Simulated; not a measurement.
# YNiO3: a trial structure relaxed

Where does YNiO3 go from the start given, tetragonal perovskite type (P4mm, No. 99)?

Method: DFT PBE, scalar-relativistic, plane waves, PAW.

### Step 1. Starting point

Symmetry: P4mm, No. 99, tetragonal system. Conventional cell: a = 3.638 Å, b = 3.638 Å, c = 3.683 Å, α = 90.00°, β = 90.00°, γ = 90.00°. Around Y (site symmetry 4mm) lie 12 O at 2.55 to 2.63 Å. Around Ni (site symmetry 4mm) lie 6 O at 1.69 to 1.99 Å. O (site symmetry 2mm) has 2 Ni at 1.82 Å and 4 Y at 2.55 to 2.63 Å in its first shell of neighbours.

Structure file:

```cif
data_structure
_symmetry_space_group_name_H-M 'P 1'
_symmetry_Int_Tables_number 1
_cell_length_a 3.6375
_cell_length_b 3.6375
_cell_length_c 3.6831
_cell_angle_alpha 90.000
_cell_angle_beta 90.000
_cell_angle_gamma 90.000
_cell_volume 48.73
loop_
_atom_site_label
_atom_site_type_symbol
_atom_site_fract_x
_atom_site_fract_y
_atom_site_fract_z
_atom_site_occupancy
Y1 Y 0.00000 0.00000 0.00000 1
Ni1 Ni 0.50000 0.50000 0.51500 1
O1 O 0.50000 0.50000 0.97500 1
O2 O 0.00000 0.50000 0.48500 1
O3 O 0.50000 0.00000 0.48500 1
```

### Step 2. Quick check of gap, pressure and forces

The input, input.yaml:

```yaml
crystal:
  lattice:
    - [3.6375258776, 0.0, 0.0]
    - [0.0, 3.6375258776, 0.0]
    - [0.0, 0.0, 3.6831089086]
  atoms:
    - { symbol: "Y", position: [0.0, 0.0, 0.0] }
    - { symbol: Ni, position: [0.5, 0.5, 0.515], spin: 2.0 }
    - { symbol: O, position: [0.5, 0.5, 0.975] }
    - { symbol: O, position: [0.0, 0.5, 0.485] }
    - { symbol: O, position: [0.5, 0.0, 0.485] }
basis:
  ecutwfc: 420
kpoints:
  mp_grid: { grid: [6, 6, 6] }
hamiltonian:
  xc: pbe
scf:
  occupations: { method: gaussian, width: 0.1 }
  lower_state_search: "off"
output:
  forces: true
  stress: true
  eigenvalues: true
  populations: true
magnetization:
  spin_polarized: true
```

Command:

```console
> dft run input.yaml --threads 1 --pin off --max-ram 2560MiB --backend cpu --events-out ev --progress --plain --runs-dir out
```

Log, cut to the lines that bear on the results:

```text
Warning: RAYON_NUM_THREADS=1 ignored (pool sized by the plan → 1); use --threads N
[...]
Pseudopotentials: kind: paw
Pseudopotential: Y, paw, valence charge 11, recommended cutoff 420 eV (normal), Y.paw
Pseudopotential: Ni, paw, valence charge 18, recommended cutoff 420 eV (normal), Ni.paw
Pseudopotential: O, paw, valence charge 6, recommended cutoff 420 eV (normal), O.paw
Functional definition: PBE
[...]
Crystal: 5 atoms, lattice volume = 48.733 Å³
Basis set: ecut = 420 eV, 933 PW (Γ), exchange–correlation on 50×50×50 points (8 copies of the dense FFT grid, shifted against one another)
Bands: 30, of which v1, the nominal top of the filled ones, is band 24 counted from 1 (23 counted from 0)
Symmetry: 8 space group operations
Space group: P4mm (ITA 99), of the structure as read, at distance tolerance 3.7e-5 Å
[...]
WARN: the starting moments were not kept: the SCF closed with an absolute magnetisation of 2.0e-5 μB, where they sum to 2 μB in size (1 site). That is at most 0.1 of that sum. Measured as dr2_m measures the in/out step, that magnetisation stands 5.9e-10 eV from none, at or under the [...]
E sigma→0 (E₀):  -11392.767597 eV
Entropy (-TS):   -0.008276 eV (-1.655 meV/atom)
Fermi energy:    15.010996 eV
[...]
--- Forces (eV/Å), atoms counted from 1 ---
  atom   1  Y      0.00000000     0.00000000     0.24466323
  atom   2  Ni    -0.00000000     0.00000000    -3.87581754
  atom   3  O      0.00000000     0.00000000     3.97054901
  atom   4  O      0.00000000     0.00000000    -0.16969389
  atom   5  O      0.00000000     0.00000000    -0.16969389
[...]
--- Stress (GPa, compression-positive) ---
       18.629191       0.000000      -0.000000
        0.000000      18.629191       0.000000
       -0.000000       0.000000      22.808938
  P = ⅓ Tr σ = 20.0224 GPa (200.224 kbar)
--- Band table (eV; the first three rows and the last of 80) ---
[...]
--- Löwdin populations: 5 sites ---
  site symbol       q [e]    m [muB]
     0      Y      9.8856     0.0000
     1     Ni     16.8009    -0.0000
     2      O      6.7048    -0.0000
     3      O      6.7174    -0.0000
     4      O      6.7174    -0.0000
  spilling = 0.003700 (of n_electrons = 47.000000)
```

Wall time 29 s (1 thread of Arm Neoverse V2, shared host); peak memory 0.4 GiB.

Per atom:

| atom | Löwdin electrons |
| --- | --- |
| Y1 | 9.89 |
| Ni2 | 16.80 |
| O3 | 6.70 |
| O4 | 6.72 |
| O5 | 6.72 |

The Löwdin counts miss 0.17 of the 47 electrons, which the atomic orbitals do not span, so they are no charges.

From the probe: pressure 20.0 GPa, largest force 3.97 eV/Å, gap on this mesh none (metal). With stress or forces this large, a rough relaxation on a coarse mesh goes ahead of the careful one.

[end of part 1 of 3]
